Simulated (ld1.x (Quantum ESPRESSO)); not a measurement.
# A TM potential for nickel, from input to tests

Task: generate the file, and judge it by its errors in other configurations, its logarithmic derivatives, its ghosts and its cutoff.

Method: ld1.x (Quantum ESPRESSO) 7.5, PBE, scalar-relativistic.

## (1) The design

The settings as typed:

```json
{
  "element": "nickel (Ni, Z = 28)",
  "type": "norm-conserving Troullier–Martins (Kleinman–Bylander form)",
  "frozen core": "[Ne]",
  "valence charge": "18",
  "reference configuration": "3s2 3p6 3d8 4s2 4p0",
  "partial waves": "3s (bound): rc 0.70 bohr; 3p (bound): rc 1.30 bohr; 3d (bound): rc 0.90 bohr",
  "occupied shells without a wave": "4s",
  "local potential": "all-electron potential smoothed inside 0.80 bohr (lloc = -1)",
  "core correction": "Bessel-smoothed model core inside 0.50 bohr"
}
```

The outer shells as boxes (Hund's rule for the drawing; the calculation is spin-unpolarised):

```
[Ne] core
3s [↑↓]
3p [↑↓][↑↓][↑↓]
3d [↑↓][↑↓][↑↓][↑ ][↑ ]
4s [↑↓]
4p [  ][  ][  ]
```

An earlier all-electron run gives the scale for the radii.

All-electron outer shells of the reference configuration (PBE, scalar-relativistic, ld1.x):

```tsv
shell	level (eV)	outermost node (bohr)	outermost maximum (bohr)
2s	-981.83	0.07	0.21
2p	-844.68	–	0.16
3s	-111.06	0.30	0.64
3p	-71.39	0.27	0.65
3d	-8.87	–	0.63
4s	-5.64	0.92	2.24
4p	-1.22	1.00	3.17
```

## (2) Generation

Contents of Ni.in:

```
 &input
   title='Ni', zed=28., rel=1, dft='PBE', iswitch=3,
   config='[Ar] 3d8 4s2 4p0',
   nld=3, rlderiv=1.40, eminld=-10.0, emaxld=5.0, deld=0.04
 /
 &inputp
   pseudotype=2, tm=.true., lloc=-1, rcloc=0.80,
   nlcc=.true., new_core_ps=.true., rcore=0.50,
   file_pseudopw='Ni.UPF', file_wfcaegen='ae.wfc', file_wfcncgen='nc.wfc', file_beta='beta', file_chi='chi'
 /
3
3S  1  0   2.00   0.00  0.70  0.70  0.0
3P  2  1   6.00   0.00  1.30  1.30  0.0
3D  3  2   8.00   0.00  0.90  0.90  0.0
 &test
   configts(1)='3s2 3p6 3d8 4s2 4p0'
 /
```

Run with:

```sh
$ ld1.x < Ni.in > Ni.out
```

Output in Ni.out (without the banner and most projector matrices):

```text
     Program LD1 v.7.5
     --------------------------- All-electron run ----------------------------

     Ni
     scalar relativistic calculation

     atomic number is 28.00
     dft =PBE   lsd =0 sic =0 latt =0  beta=0.20 tr2=1.0E-14
     Exchange-correlation= PBE
                           (   1   4   3   4   0   0   0)
     mesh =1195 r(mesh) =  98.77016 a.u. xmin = -7.00 dx = 0.01250
     1 Ry =  13.60569312 eV, c = 137.03599908

     n l     nl                  e(Ry)          e(Ha)          e(eV)
     1 0     1S 1( 2.00)      -603.5861      -301.7930     -8212.2067
     2 0     2S 1( 2.00)       -72.1633       -36.0817      -981.8319
     2 1     2P 1( 6.00)       -62.0831       -31.0415      -844.6830
     3 0     3S 1( 2.00)        -8.1627        -4.0813      -111.0590
     3 1     3P 1( 6.00)        -5.2469        -2.6235       -71.3877
     3 2     3D 1( 8.00)        -0.6522        -0.3261        -8.8739
     4 0     4S 1( 2.00)        -0.4147        -0.2074        -5.6426
     4 1     4P 1( 0.00)        -0.0900        -0.0450        -1.2251

     final scf error:  5.7E-15 reached in  36 iterations

     Etot =   -3041.077413 Ry,   -1520.538706 Ha,  -41375.966038 eV

     Ekin =    3083.311555 Ry,    1541.655777 Ha,   41950.590818 eV
     Encl =   -7298.922555 Ry,   -3649.461277 Ha,  -99306.900411 eV
     Eh   =    1300.991314 Ry,     650.495657 Ha,   17700.888570 eV
     Exc  =    -126.457726 Ry,     -63.228863 Ha,   -1720.545015 eV

     normalization and overlap integrals

     s(1S/1S) =  1.000000  <r> =   0.0541  <r2> =    0.0039  r(max) =   0.0353
     s(2S/2S) =  1.000000  <r> =   0.2449  <r2> =    0.0708  r(max) =   0.2055
     s(2P/2P) =  1.000000  <r> =   0.2153  <r2> =    0.0569  r(max) =   0.1641
     s(3S/3S) =  1.000000  <r> =   0.7400  <r2> =    0.6327  r(max) =   0.6410
     s(3P/3P) =  1.000000  <r> =   0.7785  <r2> =    0.7159  r(max) =   0.6491
     s(3D/3D) =  1.000000  <r> =   1.0109  <r2> =    1.3884  r(max) =   0.6331
     s(4S/4S) =  1.000000  <r> =   2.8073  <r2> =    9.2343  r(max) =   2.2374
     s(4P/4P) =  1.000000  <r> =   4.3854  <r2> =   23.4935  r(max) =   3.1750

     ------------------------ End of All-electron run ------------------------

     --------------------- Generating NC pseudopotential ---------------------

      Generating local potential from pseudized AE potential:
      Matching radius rcloc =   0.8000

      Local pseudo, rcloc= 0.793 Estimated cut-off energy=    39.34 Ry

      Computing core charge for nlcc:

       r > 0.51 : true rho core
      Core charge pseudized with two Bessel functions
      Integrated core pseudo-charge :   5.11

      Wfc   3S  rcut= 0.700  Using Troullier-Martins method

      Wfc   3P  rcut= 1.307  Using Troullier-Martins method

      Wfc   3D  rcut= 0.898  Using Troullier-Martins method

     ------------------- End of pseudopotential generation -------------------

     [... the all-electron block is printed once more ...]


     Computing logarithmic derivative in   1.40013
     Computing logarithmic derivative in   1.40013
     Computing the partial wave expansion
     R is outside the sphere for l=    0 j= 0.00
     R is outside the sphere for l=    1 j= 0.00
     R is outside the sphere for l=    2 j= 0.00

     ---------------------- Testing the pseudopotential ----------------------

     Ni
     scalar relativistic calculation

     atomic number is 28.00   valence charge is 18.00
     dft =PBE   lsd =0 sic =0 latt =0  beta=0.20 tr2=1.0E-14
     mesh =1195 r(mesh) =  98.77016 xmin = -7.00 dx = 0.01250

     n l     nl             e AE (Ry)        e PS (Ry)    De AE-PS (Ry)
     1 0     3S   1( 2.00)       -8.16269       -8.16302        0.00033
     2 1     3P   1( 6.00)       -5.24690       -5.24691        0.00000
     3 2     3D   1( 8.00)       -0.65222       -0.65220       -0.00002
     2 0     4S   1( 2.00)       -0.41473       -0.42200        0.00727  !
     3 1     4P   1( 0.00)       -0.09004       -0.09058        0.00054

     eps = 2.1E-15  iter = 14

     Etot =   -3041.077413 Ry,   -1520.538706 Ha,  -41375.966038 eV
     Etotps =  -351.771589 Ry,    -175.885794 Ha,   -4786.096288 eV

     Ekin =     198.768812 Ry,      99.384406 Ha,    2704.387459 eV
     Encl =    -801.157436 Ry,    -400.578718 Ha,  -10900.302222 eV
     Ehrt =     295.176253 Ry,     147.588127 Ha,    4016.077517 eV
     Ecxc =     -47.927645 Ry,     -23.963822 Ha,    -652.088824 eV
     (Ecc =     -11.900261 Ry,      -5.950131 Ha,    -161.911305 eV)
     Epseu=       3.368427 Ry,       1.684213 Ha,      45.829782 eV

     ---------------------- End of pseudopotential test ----------------------
```

It took 6.2 s on 1 thread, shared host. (Generation and the later configuration tests together.)

All-electron and pseudo partial waves u(r) = r·R(r), from the program's wave files:

```csv
r (bohr),3p AE,3p PS
0.065,-0.4206,0.0325
0.130,-0.6426,0.1262
0.195,-0.4579,0.2705
0.260,-0.0739,0.4490
0.325,0.3380,0.6417
0.390,0.6890,0.8274
0.455,0.9479,0.9874
0.520,1.1137,1.1080
0.585,1.1993,1.1821
0.650,1.2224,1.2093
0.715,1.2003,1.1952
0.780,1.1478,1.1486
0.845,1.0763,1.0797
0.910,0.9945,0.9980
0.975,0.9085,0.9108
1.040,0.8226,0.8237
1.105,0.7395,0.7399
1.170,0.6610,0.6610
1.235,0.5881,0.5881
1.300,0.5211,0.5211
1.365,0.4604,0.4604
1.430,0.4055,0.4055
1.495,0.3565,0.3565
1.560,0.3127,0.3127
1.625,0.2739,0.2739
1.690,0.2395,0.2395
```

## (3) Configuration tests

Contents of Ni.test.in:

```
 &input
   title='Ni', zed=28., rel=1, dft='PBE', iswitch=2,
   config='[Ar] 3d8 4s2 4p0'
 /
 &test
   file_pseudo='Ni.UPF', nconf=8,
   configts(1)='3s2 3p6 3d8 4s2 4p0',
   configts(2)='3s2 3p6 3d8 4s1 4p0',
   configts(3)='3s2 3p6 3d8 4s0 4p0',
   configts(4)='3s2 3p6 3d7 4s0 4p0',
   configts(5)='3s2 3p6 3d8.5 4s1.5 4p0',
   configts(6)='3s2 3p6 3d8 4s0 4p1',
   configts(7)='3s2 3p6 3d8 4s1.5 4p0',
   configts(8)='3s2 3p6 3d8 4s0 4p2'
 /
```

Run with:

```sh
$ ld1.x < Ni.test.in > Ni.test.out
```

Ni.test.out, the pseudopotential blocks:

```text
     ---------------------- Testing the pseudopotential ----------------------

     Ni
     scalar relativistic calculation

     atomic number is 28.00   valence charge is 18.00
     dft =PBE   lsd =0 sic =0 latt =0  beta=0.20 tr2=1.0E-14
     mesh =1195 r(mesh) =  98.77016 xmin = -7.00 dx = 0.01250

     n l     nl             e AE (Ry)        e PS (Ry)    De AE-PS (Ry)
     1 0     3S   1( 2.00)       -8.16269       -8.16302        0.00033
     2 1     3P   1( 6.00)       -5.24690       -5.24691        0.00000
     3 2     3D   1( 8.00)       -0.65222       -0.65220       -0.00002
     2 0     4S   1( 2.00)       -0.41473       -0.42200        0.00727  !
     3 1     4P   1( 0.00)       -0.09004       -0.09058        0.00054

     eps = 2.6E-15  iter = 14

     Etot =   -3041.077413 Ry,   -1520.538706 Ha,  -41375.966038 eV
     Etotps =  -351.771590 Ry,    -175.885795 Ha,   -4786.096308 eV

     Ekin =     198.768810 Ry,      99.384405 Ha,    2704.387434 eV
     Encl =    -801.157436 Ry,    -400.578718 Ha,  -10900.302223 eV
     Ehrt =     295.176253 Ry,     147.588127 Ha,    4016.077522 eV
     Ecxc =     -47.927645 Ry,     -23.963822 Ha,    -652.088824 eV
     (Ecc =     -11.900261 Ry,      -5.950131 Ha,    -161.911305 eV)
     Epseu=       3.368427 Ry,       1.684213 Ha,      45.829783 eV

     ---------------------- End of pseudopotential test ----------------------

     ---------------------- Testing the pseudopotential ----------------------

     Ni
     [...]
     n l     nl             e AE (Ry)        e PS (Ry)    De AE-PS (Ry)
     1 0     3S   1( 2.00)       -8.83216       -8.84926        0.01709  !
     2 1     3P   1( 6.00)       -5.91742       -5.93389        0.01648  !
     3 2     3D   1( 8.00)       -1.31740       -1.33427        0.01687  !
     2 0     4S   1( 1.00)       -0.96899       -1.00277        0.03378  !
     3 1     4P   1( 0.00)       -0.55731       -0.58396        0.02666  !

     eps = 6.0E-15  iter = 13

     Etot =   -3040.392221 Ry,   -1520.196111 Ha,  -41366.643535 eV
     Etotps =  -351.066463 Ry,    -175.533231 Ha,   -4776.502560 eV
     dEtot_ae =       0.685191 Ry
     dEtot_ps =       0.705127 Ry,   Delta E=      -0.019936 Ry

     [...]
     ---------------------- End of pseudopotential test ----------------------

     ---------------------- Testing the pseudopotential ----------------------

     Ni
     [...]
     n l     nl             e AE (Ry)        e PS (Ry)    De AE-PS (Ry)
     1 0     3S   1( 2.00)       -9.60968       -9.64261        0.03294  !
     2 1     3P   1( 6.00)       -6.69549       -6.72763        0.03214  !
     3 2     3D   1( 8.00)       -2.08483       -2.11876        0.03393  !
     2 0     4S   1( 0.00)       -1.59120       -1.65571        0.06451  !
     3 1     4P   1( 0.00)       -1.10409       -1.16743        0.06335  !

     eps = 6.9E-16  iter = 10

     Etot =   -3039.116953 Ry,   -1519.558476 Ha,  -41349.292622 eV
     Etotps =  -349.742173 Ry,    -174.871086 Ha,   -4758.484672 eV
     dEtot_ae =       1.960460 Ry
     dEtot_ps =       2.029418 Ry,   Delta E=      -0.068958 Ry

     [...]
     ---------------------- End of pseudopotential test ----------------------

     ---------------------- Testing the pseudopotential ----------------------

     Ni
     [...]
     n l     nl             e AE (Ry)        e PS (Ry)    De AE-PS (Ry)
     1 0     3S   1( 2.00)      -11.06764      -11.10064        0.03299  !
     2 1     3P   1( 6.00)       -8.13681       -8.16962        0.03281  !
     3 2     3D   1( 7.00)       -3.45909       -3.49266        0.03357  !
     2 0     4S   1( 0.00)       -2.46040       -2.54045        0.08005  !
     3 1     4P   1( 0.00)       -1.87049       -1.94896        0.07847  !

     eps = 4.0E-16  iter =  9

     Etot =   -3036.363194 Ry,   -1518.181597 Ha,  -41311.825830 eV
     Etotps =  -346.954284 Ry,    -173.477142 Ha,   -4720.553515 eV
     dEtot_ae =       4.714218 Ry
     dEtot_ps =       4.817306 Ry,   Delta E=      -0.103088 Ry

     [...]
     ---------------------- End of pseudopotential test ----------------------

     ---------------------- Testing the pseudopotential ----------------------

     Ni
     [...]
     n l     nl             e AE (Ry)        e PS (Ry)    De AE-PS (Ry)
     1 0     3S   1( 2.00)       -7.96282       -7.96701        0.00419
     2 1     3P   1( 6.00)       -5.05242       -5.05610        0.00368
     3 2     3D   1( 8.50)       -0.48391       -0.48801        0.00410
     2 0     4S   1( 1.50)       -0.37029       -0.38101        0.01072  !
     3 1     4P   1( 0.00)       -0.07149       -0.07463        0.00315

     eps = 1.4E-15  iter = 14

     Etot =   -3041.164337 Ry,   -1520.582169 Ha,  -41377.148706 eV
     Etotps =  -351.855031 Ry,    -175.927516 Ha,   -4787.231579 eV
     dEtot_ae =      -0.086924 Ry
     dEtot_ps =      -0.083441 Ry,   Delta E=      -0.003484 Ry

     [...]
     ---------------------- End of pseudopotential test ----------------------

     ---------------------- Testing the pseudopotential ----------------------

     Ni
     [...]
     n l     nl             e AE (Ry)        e PS (Ry)    De AE-PS (Ry)
     1 0     3S   1( 2.00)       -8.95416       -8.97048        0.01632  !
     2 1     3P   1( 6.00)       -6.03947       -6.05515        0.01567  !
     3 2     3D   1( 8.00)       -1.43468       -1.45094        0.01626  !
     2 0     4S   1( 0.00)       -1.04178       -1.07407        0.03229  !
     3 1     4P   1( 1.00)       -0.61777       -0.63966        0.02189  !

     eps = 4.5E-15  iter = 13

     Etot =   -3039.974426 Ry,   -1519.987213 Ha,  -41360.959135 eV
     Etotps =  -350.639679 Ry,    -175.319839 Ha,   -4770.695865 eV
     dEtot_ae =       1.102987 Ry
     dEtot_ps =       1.131912 Ry,   Delta E=      -0.028925 Ry

     [...]
     ---------------------- End of pseudopotential test ----------------------

     ---------------------- Testing the pseudopotential ----------------------

     Ni
     [...]
     n l     nl             e AE (Ry)        e PS (Ry)    De AE-PS (Ry)
     1 0     3S   1( 2.00)       -8.48230       -8.49081        0.00851  !
     2 1     3P   1( 6.00)       -5.56705       -5.57510        0.00805  !
     3 2     3D   1( 8.00)       -0.97032       -0.97845        0.00813  !
     2 0     4S   1( 1.50)       -0.68198       -0.70151        0.01952  !
     3 1     4P   1( 0.00)       -0.31049       -0.32273        0.01224  !

     eps = 1.0E-14  iter = 15

     Etot =   -3040.804182 Ry,   -1520.402091 Ha,  -41372.248545 eV
     Etotps =  -351.491719 Ry,    -175.745860 Ha,   -4782.288464 eV
     dEtot_ae =       0.273231 Ry
     dEtot_ps =       0.279871 Ry,   Delta E=      -0.006641 Ry

     [...]
     ---------------------- End of pseudopotential test ----------------------

     ---------------------- Testing the pseudopotential ----------------------

     Ni
     [...]
     n l     nl             e AE (Ry)        e PS (Ry)    De AE-PS (Ry)
     1 0     3S   1( 2.00)       -8.43277       -8.43230       -0.00047
     2 1     3P   1( 6.00)       -5.51766       -5.51665       -0.00101
     3 2     3D   1( 8.00)       -0.91464       -0.91417       -0.00047
     2 0     4S   1( 0.00)       -0.57727       -0.58651        0.00924  !
     3 1     4P   1( 2.00)       -0.20709       -0.20198       -0.00511  !

     eps = 9.4E-15  iter = 17

     Etot =   -3040.379002 Ry,   -1520.189501 Ha,  -41366.463673 eV
     Etotps =  -351.051280 Ry,    -175.525640 Ha,   -4776.295984 eV
     dEtot_ae =       0.698411 Ry
     dEtot_ps =       0.720311 Ry,   Delta E=      -0.021900 Ry

     [...]
     ---------------------- End of pseudopotential test ----------------------
```

Energies count from the reference configuration 3s2 3p6 3d8 4s2 4p0; the error is all-electron less pseudo.

```csv
valence configuration,charge,ΔE all-electron (eV),error AE − PS (meV)
3s2 3p6 3d8 4s1 4p0,+1,9.322,-271
3s2 3p6 3d8 4s0 4p0,+2,26.673,-938
3s2 3p6 3d7 4s0 4p0,+3,64.140,-1403
3s2 3p6 3d8.5 4s1.5 4p0,0,-1.183,-47
3s2 3p6 3d8 4s0 4p1,+1,15.007,-394
3s2 3p6 3d8 4s1.5 4p0,+0.5,3.717,-90
3s2 3p6 3d8 4s0 4p2,0,9.502,-298
```

## (4) Does it scatter like the atom?

Taken from the files of the generation run. The phase is arctan(r·u′/u) with u = r·R, unwrapped, with energies in Ry. A pole is an energy at which the radial function vanishes at the test radius. The pseudo phase is shifted by a multiple of π to meet the all-electron one at the reference energy. Levels narrower than the energy grid can be missing from the poles. The last column is the largest difference on the grid between −1 and +1 Ry.

| channel | radius (bohr) | reference (Ry) | poles AE | poles PS | window around the reference with phases within 0.05 rad (Ry) | largest difference near zero (rad) |
| --- | --- | --- | --- | --- | --- | --- |
| s | 1.40 | -8.16 | -7.49 | -7.49 | below 1.8 | 0.023 |
| p | 1.40 | -5.25 | -4.35 | -4.35 | below 4.6 | 0.003 |
| d | 1.40 | -0.65 | 0.73 | 0.73 | the whole range | 0.001 |

Phases (rad) along the scan:

```csv
E (Ry),s AE,s PS,d AE,d PS
-10.00,1.144,1.143,1.344,1.345
-9.52,1.025,1.024,1.339,1.339
-9.04,0.683,0.681,1.332,1.332
-8.56,-0.590,-0.593,1.325,1.325
-8.08,-1.346,-1.346,1.317,1.317
-7.60,-1.545,-1.545,1.308,1.309
-7.12,-1.631,-1.632,1.299,1.299
-6.64,-1.682,-1.682,1.288,1.288
-6.16,-1.717,-1.717,1.275,1.276
-5.68,-1.744,-1.744,1.261,1.261
-5.20,-1.767,-1.768,1.244,1.244
-4.72,-1.787,-1.789,1.223,1.223
-4.24,-1.807,-1.808,1.197,1.197
-3.76,-1.827,-1.828,1.163,1.164
-3.28,-1.846,-1.849,1.118,1.118
-2.80,-1.867,-1.870,1.052,1.052
-2.32,-1.890,-1.893,0.945,0.946
-1.84,-1.915,-1.919,0.746,0.746
-1.36,-1.943,-1.949,0.297,0.297
-0.88,-1.975,-1.983,-0.547,-0.547
-0.40,-2.012,-2.023,-1.143,-1.143
0.08,-2.057,-2.071,-1.404,-1.403
0.56,-2.111,-2.131,-1.538,-1.537
1.04,-2.179,-2.207,-1.621,-1.621
1.52,-2.266,-2.306,-1.682,-1.680
2.00,-2.378,-2.438,-1.730,-1.728
2.48,-2.527,-2.615,-1.773,-1.771
2.96,-2.723,-2.849,-1.813,-1.810
3.44,-2.970,-3.136,-1.854,-1.851
3.92,-3.254,-3.440,-1.898,-1.893
4.40,-3.534,-3.713,-1.948,-1.941
4.88,-3.775,-3.929,-2.005,-1.996
```

## (5) Cutoff and ghost test in a Bessel basis

This step uses the generator's waves and projectors in a separate script. Basis: spherical Bessel functions vanishing at 20 bohr, q² up to the cutoff; potential fixed at the reference.

All-electron valence levels (Ry): 3s -8.1627, 4s -0.4147, 3p -5.2469, 4p -0.0900, 3d -0.6522. The lowest levels of each channel (Ry) by cutoff; the last column sums, over occupied levels, occupation times the distance from the level at 400 Ry. A positive value at high cutoff is not a bound level.

```csv
cutoff (Ry),s #1,s #2,p #1,p #2,d #1,f #1,Σ f·Δε (mRy)
8,-6.4916,-0.2849,-1.4448,-0.0049,0.0619,0.1130,32140.5
18,-7.3147,-0.3795,-3.3509,-0.0427,0.0615,0.1130,18865.1
35,-7.4197,-0.3853,-4.8656,-0.0779,0.0608,0.1130,9549.0
55,-7.8020,-0.4018,-5.2032,-0.0885,0.0585,0.1130,6708.4
90,-8.1002,-0.4173,-5.2462,-0.0905,-0.0748,0.1130,4755.4
140,-8.1312,-0.4188,-5.2467,-0.0906,-0.4945,0.1130,1330.7
230,-8.1567,-0.4214,-5.2469,-0.0906,-0.6502,0.1130,27.4
260,-8.1605,-0.4218,-5.2469,-0.0906,-0.6518,0.1130,6.0
400,-8.1623,-0.4219,-5.2469,-0.0906,-0.6521,0.1130,0.0
```

The sum stays within 10 mRy from 260 Ry and within 1 mRy only somewhere over 300 Ry. The sum leaves out empty levels, which can need more. Ghost test: no level below the all-electron spectrum of its channel (s, p, d, f tested).

## (6) What came out

```
                                                quantity                               value
               cutoffs for 10 and 1 mRy, occupied levels              260 Ry and over 300 Ry
                                            bound ghosts                          none found
                       largest miss of a reference level                         99 meV (4s)
                            largest test error (AE − PS)  -1403 meV, for 3s2 3p6 3d7 4s0 4p0
largest phase difference near zero energy, channels read                           0.023 rad
```

**Reading.** Already in the reference configuration the 4s level is off by 99 meV; it has no partial wave or projector of its own. The worst unpolarised test, 3s2 3p6 3d7 4s0 4p0, is off by 1403 meV on 64.1 eV; by total energies transferability rates as poor. That test lies far up in energy; among those under 40 eV, nearer to bonding, the largest error is 938 meV. It counts as very hard, with 260 Ry needed at the looser tolerance. The tighter tolerance needs over 300 Ry, and converged work needs a cutoff nearer that. The Bessel-basis test finds no level below the valence levels. Near zero energy the phases of the channels with partial waves agree within 0.023 rad.
